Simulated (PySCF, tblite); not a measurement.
# C₂H₉F₃GeSi₂: geometry, infrared bands and NMR shifts

Wanted: the infrared bands and NMR shifts of C₂H₉F₃GeSi₂ (`FC(F)(F)C[SiH2][SiH2][GeH3]`), by calculation.

Computed with tblite 0.8.0 and PySCF 2.14.0, with density-fitted response routines of our own, on a single molecule in the gas phase. Atoms are numbered from 0 throughout.

**1. The starting structure**

17 atoms, charge 0, multiplicity 1; geometry from: force field or distance geometry start.

Bonds of the start (Å): F0–C1 1.38, C1–F2 1.38, C1–F3 1.38, C1–C4 1.52, C4–Si5 1.85, Si5–Si6 2.22, Si6–Ge7 2.32, C4–H8 1.10, C4–H9 1.10, Si5–H10 1.47, Si5–H11 1.49, Si6–H12 1.49, Si6–H13 1.46, Ge7–H14 1.55, Ge7–H15 1.55, Ge7–H16 1.56.

**2. Relaxing the molecule with GFN2-xTB**

Job settings and geometry (Å):

```
{"job": {"kind": "relax", "xc": "GFN2-xTB", "basis": "xTB"}, "charge": 0, "multiplicity": 1}
F     -3.247700    -0.619500    -0.905800
C     -2.887300    -0.305200     0.387800
F     -3.917500     0.277400     1.097000
F     -2.552700    -1.462100     1.053600
C     -1.682600     0.624000     0.363800
Si    -0.297800    -0.220500    -0.521100
Si     1.438200    -0.683200     0.776900
Ge     3.246500     0.733000     0.417900
H     -1.342200     0.904200     1.376900
H     -1.994600     1.494600    -0.233500
H      0.066400     0.575900    -1.699800
H     -0.797900    -1.518600    -1.046900
H      1.923000    -2.037000     0.400700
H      1.100100    -0.716200     2.193100
H      2.855000     2.224800     0.522100
H      3.759800     0.409700    -1.007300
H      4.324500     0.330700     1.464300
```

On the command line:

```bash
$ OMP_NUM_THREADS=1 python probes_run.py task.json out
```

The driver reads the jobs from task.json and runs them one after another.

The program printed:

```text
step      E/eV     max force
  0    -773.65305    2.177
  1    -773.88524    1.263
  2    -774.04336    0.804
  3    -774.09178    0.584
  4    -774.15180    0.448
  5    -774.17278    0.370
  6    -774.20055    0.458
  7    -774.21978    0.399
  8    -774.23613    0.317
  9    -774.24602    0.204
 10    -774.25311    0.198
 11    -774.25819    0.193
 12    -774.26256    0.222
 13    -774.26653    0.194
 14    -774.26989    0.176
 15    -774.27250    0.134
 16    -774.27444    0.133
 17    -774.27584    0.105
 18    -774.27696    0.097
 19    -774.27787    0.098
 20    -774.27872    0.079
 21    -774.27973    0.090
 22    -774.28094    0.104
 23    -774.28216    0.109
 24    -774.28314    0.082
 25    -774.28385    0.061
 26    -774.28444    0.058
 27    -774.28500    0.070
 28    -774.28545    0.065
 29    -774.28578    0.055
 30    -774.28604    0.043
 31    -774.28631    0.048
 32    -774.28660    0.053
 33    -774.28689    0.055
 34    -774.28717    0.046
 35    -774.28744    0.044
 36    -774.28768    0.052
 37    -774.28787    0.043
 38    -774.28803    0.033
 39    -774.28818    0.038
 40    -774.28836    0.042
 41    -774.28857    0.034
 42    -774.28876    0.036
 43    -774.28890    0.027
 44    -774.28903    0.035
 45    -774.28919    0.036
 46    -774.28938    0.049
 47    -774.28963    0.053
 48    -774.28991    0.049
 49    -774.29023    0.043
 50    -774.29057    0.046
 51    -774.29089    0.059
 52    -774.29120    0.053
 53    -774.29156    0.057
 54    -774.29203    0.064
 55    -774.29263    0.068
 56    -774.29323    0.073
 57    -774.29374    0.073
 58    -774.29426    0.066
 59    -774.29489    0.058
 60    -774.29559    0.084
 61    -774.29611    0.067
 62    -774.29638    0.041
 63    -774.29656    0.038
 64    -774.29682    0.058
 65    -774.29726    0.071
 66    -774.29782    0.078
 67    -774.29836    0.081
 68    -774.29884    0.067
 69    -774.29941    0.069
 70    -774.29991    0.082
 71    -774.30073    0.066
 72    -774.30138    0.069
 73    -774.30197    0.070
 74    -774.30262    0.091
 75    -774.30359    0.119
 76    -774.30496    0.116
 77    -774.30646    0.139
 78    -774.29674    0.268
 79    -774.30847    0.116
 80    -774.30948    0.104
 81    -774.31243    0.089
 82    -774.31311    0.055
 83    -774.31403    0.046
 84    -774.31443    0.050
 85    -774.31540    0.065
 86    -774.31635    0.072
 87    -774.31728    0.065
 88    -774.31791    0.055
 89    -774.31828    0.034
 90    -774.31858    0.035
 91    -774.31898    0.052
 92    -774.31954    0.080
 93    -774.32031    0.103
 94    -774.32125    0.099
 95    -774.32226    0.075
 96    -774.32302    0.089
 97    -774.32349    0.071
 98    -774.32385    0.038
 99    -774.32416    0.032
100    -774.32445    0.046
101    -774.32493    0.045
102    -774.32546    0.041
103    -774.32590    0.044
104    -774.32622    0.047
105    -774.32652    0.061
106    -774.32690    0.056
107    -774.32737    0.046
108    -774.32792    0.038
109    -774.32851    0.040
110    -774.32915    0.064
111    -774.32691    0.263
112    -774.32970    0.069
113    -774.32999    0.060
114    -774.33029    0.070
115    -774.33065    0.034
116    -774.33078    0.034
117    -774.33128    0.028
118    -774.33144    0.027
119    -774.33159    0.023
120    -774.33166    0.018
121    -774.33178    0.019
122    -774.33184    0.019
123    -774.33196    0.024
124    -774.33203    0.022
125    -774.33210    0.021
126    -774.33219    0.027
127    -774.33227    0.026
128    -774.33234    0.024
129    -774.33244    0.024
130    -774.33254    0.021
131    -774.33261    0.020
132    -774.33265    0.013
133    -774.33268    0.009
```

Along the way: (not every step is listed)

```
step  energy from step 0 (eV)  largest force (eV/Å)
   0                   0.0000                2.1770
   1                  -0.2322                1.2628
   2                  -0.3903                0.8039
   3                  -0.4387                0.5840
   4                  -0.4987                0.4485
   5                  -0.5197                0.3697
   6                  -0.5475                0.4578
   7                  -0.5667                0.3991
   8                  -0.5831                0.3172
  20                  -0.6257                0.0793
  32                  -0.6336                0.0527
  44                  -0.6360                0.0352
  56                  -0.6402                0.0728
  68                  -0.6458                0.0669
  80                  -0.6564                0.1037
  92                  -0.6665                0.0802
 104                  -0.6732                0.0471
 116                  -0.6777                0.0338
 128                  -0.6793                0.0237
 129                  -0.6794                0.0243
 130                  -0.6795                0.0210
 131                  -0.6796                0.0195
 132                  -0.6796                0.0133
 133                  -0.6796                0.0086
```

Distances of close pairs at the start and the end, largest changes first:

```
   bond  before (Å)  after (Å)  change (Å)
Si5–Si6       2.216      2.328      +0.112
 C4–Si5       1.848      1.923      +0.075
Ge7–H16       1.555      1.500      -0.055
Ge7–H15       1.549      1.501      -0.048
Ge7–H14       1.546      1.502      -0.044
  F0–C1       1.379      1.344      -0.035
  C1–F2       1.380      1.347      -0.033
  C1–C4       1.522      1.492      -0.030
```

The final coordinates are the input of the step that follows.

**3. Harmonic vibrations with GFN2-xTB**

Job settings and geometry (Å):

```
{"job": {"kind": "ir", "xc": "GFN2-xTB", "basis": "xTB"}, "charge": 0, "multiplicity": 1}
F     -3.179885    -1.222245    -0.206785
C     -2.656674    -0.356835     0.678280
F     -3.699657     0.139258     1.371126
F     -1.960486    -1.108817     1.557246
C     -1.816941     0.693146     0.031377
Si    -0.304120    -0.104702    -0.847184
Si     1.289972    -0.789569     0.705156
Ge     3.223901     0.529999     0.563472
H     -1.509234     1.393028     0.807040
H     -2.453590     1.230030    -0.670051
H      0.152849     0.974088    -1.736637
H     -0.854761    -1.156099    -1.706880
H      1.686265    -2.180656     0.455543
H      0.814956    -0.728222     2.091847
H      3.018038     1.997879     0.805221
H      3.908056     0.512804    -0.772142
H      4.334314     0.188945     1.512924
```

The program printed:

```text
mode    cm-1     km/mol
  1     -15.8      1.27
  2      22.0      0.43
  3      32.2      0.03
  4      59.4      2.97
  5      74.2      2.07
  6     120.1      0.93
  7     154.2      4.75
  8     300.7     45.50
  9     318.8      7.08
 10     330.8      4.54
 11     340.9     16.61
 12     354.2     28.74
 13     394.8     10.83
 14     409.8     12.78
 15     452.9      1.65
 16     474.9      4.29
 17     482.5      7.17
 18     542.9     29.51
 19     577.5      8.25
 20     612.1    249.65
 21     617.0    586.27
 22     679.6     54.62
 23     739.5     54.13
 24     770.6    329.81
 25     785.5    234.11
 26     795.0    197.22
 27     836.2    257.33
 28     842.5     13.45
 29     895.0    107.03
 30     896.5    131.52
 31     971.8    261.53
 32    1021.9    298.90
 33    1172.0     78.60
 34    1194.0    128.65
 35    1240.9    225.79
 36    1446.5      9.38
 37    1931.7    221.28
 38    2018.3    453.17
 39    2023.3    473.05
 40    2195.0     83.42
 41    2206.9    361.50
 42    2214.4    318.31
 43    2246.5    296.75
 44    3004.4     16.74
 45    3010.5      2.88
```

Which atoms move in the most intense modes:

```
cm⁻¹  km/mol                         atoms
 617   586.3  H10 27 %, H13 26 %, H12 19 %
 771   329.8            H13 30 %, H12 30 %
1022   298.9              C1 66 %, F2 21 %
2018   453.2  H14 61 %, H16 21 %, H15 16 %
2023   473.1            H15 51 %, H16 47 %
2207   361.5            H12 76 %, H10 15 %
2214   318.3                      H13 85 %
2246   296.8                      H11 93 %
```

**4. NMR shieldings: PBE0/pcSseg-1**

Settings changed since step 3:

```diff
@@ -1,2 +1,2 @@
-{"job": {"kind": "ir", "xc": "GFN2-xTB", "basis": "xTB"}, "charge": 0, "multiplicity": 1}
+{"job": {"kind": "nmr", "xc": "PBE0", "basis": "pcSseg-1"}, "charge": 0, "multiplicity": 1}
 F     -3.179885    -1.222245    -0.206785
```

With the program's defaults for keys left out, this is: GIAO PBE0/pcSseg-1 NMR shielding, non-relativistic, gas phase.

The program printed:

```text
coarse grid: 68752 points
cycle   1  E = -3035.8401057146  dE =  1.017e-01  |g| = 1.190e+00  |ddm| = 3.684e+00
cycle   2  E = -3035.7197682308  dE =  1.203e-01  |g| = 1.474e+00  |ddm| = 1.175e+00
cycle   3  E = -3035.9979462174  dE = -2.782e-01  |g| = 1.470e-01  |ddm| = 7.342e-01
cycle   4  E = -3036.0006351841  dE = -2.689e-03  |g| = 5.895e-02  |ddm| = 9.776e-02
cycle   5  E = -3036.0011043943  dE = -4.692e-04  |g| = 6.201e-03  |ddm| = 4.028e-02
cycle   6  E = -3036.0011131255  dE = -8.731e-06  |g| = 1.307e-03  |ddm| = 8.638e-03
final grid: 142472 points
cycle   7  E = -3036.0011023446  dE = -5.398e-08  |g| = 1.416e-03  |ddm| = 4.088e-03
cycle   8  E = -3036.0011021831  dE =  1.615e-07  |g| = 1.734e-03  |ddm| = 3.515e-03
cycle   9  E = -3036.0011029102  dE = -7.271e-07  |g| = 1.970e-04  |ddm| = 1.700e-03
cycle  10  E = -3036.0011029168  dE = -6.606e-09  |g| = 2.911e-05  |ddm| = 1.748e-04
cycle  11  E = -3036.0011029169  dE = -1.055e-10  |g| = 4.458e-06  |ddm| = 1.695e-05
converged SCF energy = -3036.0011029169

GIAO shielding tensors (ppm)
atom      isotropic    diamagn.    paramagn.     s11        s22        s33       span
  0 F      246.147     473.440    -227.293    155.555    249.026    333.859    178.303
  1 C       49.326     243.888    -194.562     40.074     48.474     59.431     19.357
  2 F      237.010     468.361    -231.351    143.602    230.221    337.208    193.606
  3 F      244.672     478.069    -233.397    156.117    248.606    329.292    173.175
  4 C      166.321     256.058     -89.737    151.302    157.854    189.806     38.503
  5 Si     424.876     881.399    -456.523    398.715    422.294    453.620     54.905
  6 Si     469.863     880.748    -410.884    448.041    472.838    488.711     40.669
  7 Ge    1700.147    2756.482   -1056.335   1663.267   1694.296   1742.879     79.612
  8 H       30.081      32.351      -2.270     26.113     29.437     34.693      8.581
  9 H       29.855      29.556       0.298     24.963     28.510     36.091     11.129
 10 H       27.818      30.680      -2.862     23.462     27.041     32.952      9.490
 11 H       27.368      30.117      -2.749     23.129     26.465     32.509      9.380
 12 H       28.034      29.085      -1.051     23.591     26.333     34.177     10.586
 13 H       28.048      29.622      -1.574     23.041     27.561     33.542     10.501
 14 H       28.573      29.563      -0.990     21.786     23.586     40.347     18.561
 15 H       28.621      29.148      -0.527     21.821     23.232     40.809     18.988
 16 H       28.418      28.439      -0.021     21.555     22.366     41.333     19.778
```

It took 31 s on 1 thread of Intel Xeon 6975P-C, shared host; peak memory 0.99 GiB.

Shifts follow as δ = σ(reference) − σ, with reference shieldings (ppm) from runs at the same level and on the same kind of geometry: ¹H TMS 31.72, ¹³C TMS 186.9, ²⁹Si TMS 349.2, ¹⁹F CFCl3 170.9, ⁷³Ge GeMe4 1331. The references are single molecules in the gas phase, so shifts against H2O, NH3, PH3, H3PO4 or CFCl3 are not on the usual liquid scales and can be off by tens of ppm. Atoms listed in one row are averaged.

```
        atoms                             environment  σ (ppm)  δ (ppm)
           C1                              CF3 carbon     49.3    137.6
           C4                    sp3 CH2 bonded to Si    166.3     20.6
     H10, H11   hydrogen on a silicon bonded to C, Si    27.59     4.12
     H12, H13  hydrogen on a silicon bonded to Ge, Si    28.04     3.68
H14, H15, H16    hydrogen on a germanium bonded to Si    28.54     3.18
       H8, H9     hydrogen on an sp3 CH2 bonded to Si    29.97     1.75
   F0, F2, F3                 fluorine of a CF3 group    242.6    -71.7
          Si5            silicon bonded to C, Si, 2 H    424.9    -75.7
          Si6           silicon bonded to Ge, Si, 2 H    469.9   -120.7
          Ge7             germanium bonded to Si, 3 H     1700     -369
```

The run also stored atomic charges by several schemes (e):

```
     atoms  Mulliken    IAO  Hirshfeld  ESP fit
F0, F2, F3     -0.27  -0.29      -0.10    -0.21
        C1      0.76   0.81       0.26     0.64
        C4     -0.57  -0.57      -0.18    -0.52
       Si5      0.33   0.47       0.25     0.33
       Si6      0.18   0.17       0.16     0.09
       Ge7     -0.16   0.18       0.19     0.10
```

Mayer bond orders: F0–C1 0.99, C1–F2 1.01, C1–F3 0.97, C1–C4 1.05, C4–Si5 0.84, Si5–Si6 0.87, Si6–Ge7 0.89.

**5. Results**

```
                                                                 quantity                       value
                                strongest single infrared mode (GFN2-xTB)        617 cm⁻¹, 586 km/mol
                                             zero-point energy (GFN2-xTB)               59.8 kcal/mol
                                   ¹³C shifts against TMS (PBE0/pcSseg-1)             137.6, 20.6 ppm
   ¹H shifts against TMS (PBE0/pcSseg-1, means over atoms taken as alike)  4.12, 3.68, 3.18, 1.75 ppm
¹⁹F shifts against CFCl3 (PBE0/pcSseg-1, means over atoms taken as alike)                   -71.7 ppm
                                  ²⁹Si shifts against TMS (PBE0/pcSseg-1)           -75.7, -120.7 ppm
                                ⁷³Ge shifts against GeMe4 (PBE0/pcSseg-1)                    -369 ppm
```

What this shows: The optimisation took 133 steps and gained 0.680 eV; among the close pairs (by a distance rule), Si5–Si6 changed most, from 2.216 to 2.328 Å. The lowest mode is slightly imaginary (16i cm⁻¹), a soft motion within the noise of the Hessian, so the minimum is not strictly shown. The strongest single mode, at 617 cm⁻¹, is spread over several atoms, H10, H13, H12 among them. GFN2-xTB is a fitted tight-binding method: band positions and strengths are rough. Its intensities can rank the bands wrongly. At PBE0/pcSseg-1: Shielding is most anisotropic at F0, F2, F3 (span 182 ppm, paramagnetic term -231 ppm). Spin-orbit coupling is left out, which matters for shieldings and couplings at and beside the heavy atoms.
